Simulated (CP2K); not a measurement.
# AlCNClF (SMILES N#[C][Al]([F])[Cl]) at GFN1-xTB

What is the vertical ionisation energy of AlCNClF at GFN1-xTB? The job is set up through an ASE script.

Program for the calculation: CP2K 2026.2.

2 further runs of the same task are left out: 2 that didn't finish.

### Step 1. Starting point

AlCNClF: 5 atoms, total charge 0, spin state singlet. SMILES: `N#[C][Al]([F])[Cl]`. The shape comes from GFN2-xTB, which is rough for such elements, and wasn't checked as a minimum.

Bond lengths: N1–C2 1.148 Å, C2–Al3 1.965 Å, Al3–F4 1.645 Å, Al3–Cl5 2.012 Å. Angles: N1–C2–Al3 179.2°, C2–Al3–F4 112.6°, C2–Al3–Cl5 122.1°, F4–Al3–Cl5 125.3°.

### Step 2. Energy and forces at GFN1-xTB

The input, molecule.xyz:

```xyz
5

N      1.235190    -1.382160     1.582360
C      0.639160    -0.753610     0.829690
Al    -0.367960     0.345370    -0.449930
F     -1.573080    -0.493040    -1.190990
Cl     0.066680     2.283440    -0.771130
```

The input, run.py:

```python
import numpy as np
from ase.io import read
from ase.calculators.cp2k import CP2K

atoms = read("molecule.xyz")
atoms.set_cell([18.8, 19.7, 18.8])
atoms.center()
inp = """
&FORCE_EVAL
  METHOD QS
  &DFT
    &QS
      METHOD XTB
      EPS_DEFAULT 1.0E-10
      &XTB
        GFN_TYPE TBLITE
        &TBLITE
          METHOD GFN1
        &END TBLITE
        CHECK_ATOMIC_CHARGES F
      &END XTB
    &END QS
    &POISSON
      PERIODIC NONE
      POISSON_SOLVER ANALYTIC
    &END POISSON
    # self-consistent field
    &SCF
      SCF_GUESS ATOMIC
      EPS_SCF 1.0E-07
      MAX_SCF 150
      ADDED_MOS 2
      &DIAGONALIZATION
        ALGORITHM STANDARD
      &END DIAGONALIZATION
      &MIXING
        METHOD DIRECT_P_MIXING
        ALPHA 0.4
      &END MIXING
      &SMEAR ON
        METHOD FERMI_DIRAC
        ELECTRONIC_TEMPERATURE [K] 300
      &END SMEAR
    &END SCF
    &PRINT
      &MOMENTS
        PERIODIC F
        REFERENCE COM
        MAX_MOMENT 1
      &END MOMENTS
      &MO ON
        ENERGIES T
        OCCUPATION_NUMBERS T
        NDIGITS 6
        &EACH
          QS_SCF 0
        &END EACH
        ADD_LAST NUMERIC
      &END MO
      &HIRSHFELD OFF
      &END HIRSHFELD
    &END PRINT
  &END DFT
  &SUBSYS
  &END SUBSYS
&END FORCE_EVAL
"""
cp2k = CP2K(command="cp2k.psmp -s", label="molecule", inp=inp, basis_set=None, basis_set_file=None, potential_file=None, pseudo_potential=None, xc=None, cutoff=None, max_scf=None, charge=None, uks=False,
            force_eval_method=None, print_level="LOW", poisson_solver=None, stress_tensor=False)
atoms.calc = cp2k
print("E / eV:", round(atoms.get_potential_energy(), 6))
forces = atoms.get_forces()
print(np.array2string(forces, precision=5, suppress_small=True))
print("largest force / (eV/A): %.4f" % np.linalg.norm(forces, axis=1).max())
```

On the command line:

```bash
$ OMP_NUM_THREADS=1 python run.py
```

The program printed:

```text
E / eV: -437.699557
[[ 0.35568 -0.32293  0.42859]
 [-0.71652  0.63325 -0.85814]
 [ 0.22089 -1.25913  0.65525]
 [ 0.14076  0.29214  0.01392]
 [-0.00081  0.65667 -0.23962]]
largest force / (eV/A): 1.4365
```

molecule.out:

```text
CP2K| version string:                                       CP2K version 2026.2
 CP2K| Input file name                                              molecule.inp

 GLOBAL| Basis set file name                                           BASIS_SET
 GLOBAL| Potential file name                                           POTENTIAL
 GLOBAL| Coordinate file name                                      __STD_INPUT__
 GLOBAL| Method name                                                        CP2K
 GLOBAL| Project name                                                   molecule
 GLOBAL| Run type                                                   ENERGY_FORCE
 GLOBAL| FFT library                                                       FFTW3
 GLOBAL| Diagonalization library                                       ScaLAPACK
 GLOBAL| Global print level                                                  LOW
 GLOBAL| Total number of message passing processes                             1
 GLOBAL| Number of threads for this process                                    1
 GLOBAL| CPU model name                                                  UNKNOWN

 GENERATE|  Preliminary Number of Bonds generated:                             0
 GENERATE|  Achieved consistency in connectivity generation.

 *** WARNING in qs_kind_types.F:2330 :: Information provided in the input ***
 *** file regarding BASIS for KIND <N> will be ignored!                   ***

 *** WARNING in qs_kind_types.F:2330 :: Information provided in the input ***
 *** file regarding BASIS for KIND <C> will be ignored!                   ***

 *** WARNING in qs_kind_types.F:2330 :: Information provided in the input ***
 *** file regarding BASIS for KIND <Al> will be ignored!                  ***

 *** WARNING in qs_kind_types.F:2330 :: Information provided in the input ***
 *** file regarding BASIS for KIND <F> will be ignored!                   ***

 *** WARNING in qs_kind_types.F:2330 :: Information provided in the input ***
 *** file regarding BASIS for KIND <Cl> will be ignored!                  ***

                  #####   #####        #     #   #     #       #
                 #     # #     #      #    ##### #     #   # #####  ####
                 #     # #           #       #   ###   #       #   #    #
                 #     #  #####     #        #   #  #  #   #   #   ######
                 #   # #       #   #         #   #   # #   #   #   #
                 #    #  #     #  #          #   #  #  # # #   #    #   #
                  #### #  #####  #           #   ###   ##  #   #     ###

                                   GFN1-xTB
                                 Version 0.0

 TOTAL NUMBERS AND MAXIMUM NUMBERS

  Total number of            - Atomic kinds:                                   5
                             - Atoms:                                          5
                             - Shell sets:                                    12
                             - Shells:                                        12
                             - Primitive Cartesian functions:                 68
                             - Cartesian basis functions:                     32
                             - Spherical basis functions:                     30

  Maximum angular momentum of the orbital basis functions:                     2

 SCF PARAMETERS         Density guess:                                    ATOMIC
                        --------------------------------------------------------
                        max_scf:                                             150
                        max_scf_history:                                       0
                        max_diis:                                              4
                        --------------------------------------------------------
                        eps_scf:                                        1.00E-07
                        eps_scf_history:                                0.00E+00
                        eps_diis:                                       1.00E-01
                        eps_eigval:                                     1.00E-05
                        --------------------------------------------------------
                        level_shift [a.u.]:                             0.000000
                        added MOs                                        17    0
                        --------------------------------------------------------
                        Mixing method:                           DIRECT_P_MIXING
                        --------------------------------------------------------
                        Smear method:                                FERMI_DIRAC
                        Electronic temperature [K]:                        300.0
                        Electronic temperature [a.u.]:                  9.50E-04
                        Accuracy threshold:                             1.00E-10
                        --------------------------------------------------------
                        No outer SCF

 Extrapolation method: initial_guess

 Number of electrons:                                                         26
 Number of occupied orbitals:                                                 13
 Number of molecular orbitals:                                                30

 Number of orbital functions:                                                 30
 Number of independent orbital functions:                                     30

 SCF WAVEFUNCTION OPTIMIZATION

  Step     Update method      Time    Convergence         Total energy    Change
  ------------------------------------------------------------------------------
     1 TBLite/Diag 0.40E+00    0.0     0.86133684       -14.9720387852 -1.50E+01
     2 TBLite/Diag 0.40E+00    0.0     0.93787807       -15.7891048520 -8.17E-01
     3 TBLite/Diag 0.40E+00    0.0     0.31070804       -16.0716203550 -2.83E-01
     4 TBLite/Diag 0.40E+00    0.0     0.02716147       -16.0795947933 -7.97E-03
     5 TBLite/Diag 0.40E+00    0.0     0.02829642       -16.0844384882 -4.84E-03
     6 TBLite/Diag 0.40E+00    0.0     0.01341996       -16.0851497685 -7.11E-04
     7 TBLite/Diag 0.40E+00    0.0     0.00463624       -16.0851598814 -1.01E-05
     8 TBLite/Diag 0.40E+00    0.0     0.00149320       -16.0851633991 -3.52E-06
     9 TBLite/Diag 0.40E+00    0.0     0.00027134       -16.0851634144 -1.53E-08
    10 TBLite/Diag 0.40E+00    0.0     0.00013442       -16.0851634447 -3.02E-08
    11 TBLite/Diag 0.40E+00    0.0     0.00001396       -16.0851634449 -1.96E-10
    12 TBLite/Diag 0.40E+00    0.0     0.00000617       -16.0851634449 -7.01E-11
    13 TBLite/Diag 0.40E+00    0.0     0.00000013       -16.0851634449 -4.62E-14
    14 TBLite/Diag 0.40E+00    0.0     0.00000003       -16.0851634449  7.11E-15

  *** SCF run converged in    14 steps ***

  Core Hamiltonian energy:                                    -16.24884829620942
  Repulsive potential energy:                                   0.12858737323297
  Electrostatic energy:                                         0.03665975921206
  Self-consistent dispersion energy:                            0.00000000000000
  Non-self consistent dispersion energy:                       -0.00156228116699
  Correction for halogen bonding:                               0.00000000000000
  Electronic entropic energy:                                  -0.00000000000000
  Fermi energy:                                                -0.32971272172723

  Total energy:                                               -16.08516344493139
  Total energy (extrapolated to T->0):                        -16.08516344493139

 TB_DIPOLE| Dipole type                                             non-periodic
 TB_DIPOLE| Ref. Point [Bohr]      17.86333308      18.68545408      16.86643373
 TB_DIPOLE| Moment [a.u.]           0.23592886       0.77303919      -0.08134832
 TB_DIPOLE| Moment [Debye]          0.59967129       1.96486945      -0.20676678
 TB_DIPOLE| Derivative [a.u.]       0.00000000       0.00000000       0.00000000

 MO| EIGENVALUES AND OCCUPATION NUMBERS
 MO|
 MO|  Index      Eigenvalue [a.u.]        Eigenvalue [eV]             Occupation
 MO|      1              -0.957421             -26.052751               2.000000
 MO|      2              -0.824766             -22.443026               2.000000
 MO|      3              -0.763439             -20.774235               2.000000
 MO|      4              -0.582870             -15.860708               2.000000
 MO|      5              -0.554276             -15.082605               2.000000
 MO|      6              -0.533392             -14.514334               2.000000
 MO|      7              -0.532527             -14.490799               2.000000
 MO|      8              -0.523544             -14.246360               2.000000
 MO|      9              -0.516879             -14.065003               2.000000
 MO|     10              -0.512486             -13.945450               2.000000
 MO|     11              -0.511236             -13.911431               2.000000
 MO|     12              -0.504517             -13.728612               2.000000
 MO|     13              -0.478657             -13.024907               2.000000
 MO|     14              -0.296787              -8.075976               0.000000
 MO|     15              -0.265672              -7.229305               0.000000
 MO|     16              -0.253225              -6.890596               0.000000
 MO|     17              -0.106344              -2.893760               0.000000
 MO|     18              -0.086507              -2.353981               0.000000
 MO|     19              -0.086038              -2.341205               0.000000
 MO|     20              -0.084168              -2.290338               0.000000
 MO|     21              -0.069454              -1.889937               0.000000
 MO|     22              -0.046089              -1.254133               0.000000
 MO|     23              -0.024155              -0.657292               0.000000
 MO|     24               0.016630               0.452522               0.000000
 MO|     25               0.020922               0.569326               0.000000
 MO|     26               0.074457               2.026082               0.000000
 MO|     27               0.113995               3.101972               0.000000
 MO|     28               0.533722              14.523313               0.000000
 MO|     29               0.724106              19.703928               0.000000
 MO|     30               1.153814              31.396877               0.000000
 MO| Sum:                                                              26.000000
 MO| E(Fermi):           -0.329713 a.u.         -8.971939 eV
 MO| Band gap:            0.181870 a.u.          4.948930 eV

 ENERGY| Total FORCE_EVAL ( QS ) energy [hartree]            -16.085163444931389

 -------------------------------------------------------------------------------
 -                                                                             -
 -                                T I M I N G                                  -
 -                                                                             -
 -------------------------------------------------------------------------------
 SUBROUTINE                       CALLS  ASD         SELF TIME        TOTAL TIME
                                MAXIMUM       AVERAGE  MAXIMUM  AVERAGE  MAXIMUM
 CP2K                                 1  1.0    0.054    0.054    0.100    0.100
 qs_forces                            1  2.0    0.000    0.000    0.031    0.031
 qs_energies                          1  3.0    0.000    0.000    0.028    0.028
 scf_env_do_scf                       1  4.0    0.000    0.000    0.024    0.024
 scf_env_do_scf_inner_loop           14  5.0    0.002    0.002    0.024    0.024
 qs_scf_new_mos                      14  6.0    0.000    0.000    0.019    0.019
 cp_dbcsr_plus_fm_fm_t               16  7.9    0.000    0.000    0.012    0.012
 calculate_dm_sparse                 15  7.0    0.000    0.000    0.011    0.011
 dbcsr_multiply_generic              16  8.9    0.001    0.001    0.009    0.009
 read_input                           1  2.0    0.005    0.005    0.008    0.008
 qs_init_subsys                       1  2.0    0.002    0.002    0.006    0.006
 make_m2s                            32  9.9    0.000    0.000    0.004    0.004
 eigensolver                         15  7.0    0.001    0.001    0.004    0.004
 copy_dbcsr_to_fm                    29  7.4    0.000    0.000    0.004    0.004
 qs_diis_b_step                      13  7.0    0.000    0.000    0.003    0.003
 -------------------------------------------------------------------------------

 -------------------------------------------------------------------------------
```

Wall time 1.1 s (1 thread of Arm Neoverse V1, shared host).

[end of part 1 of 2]
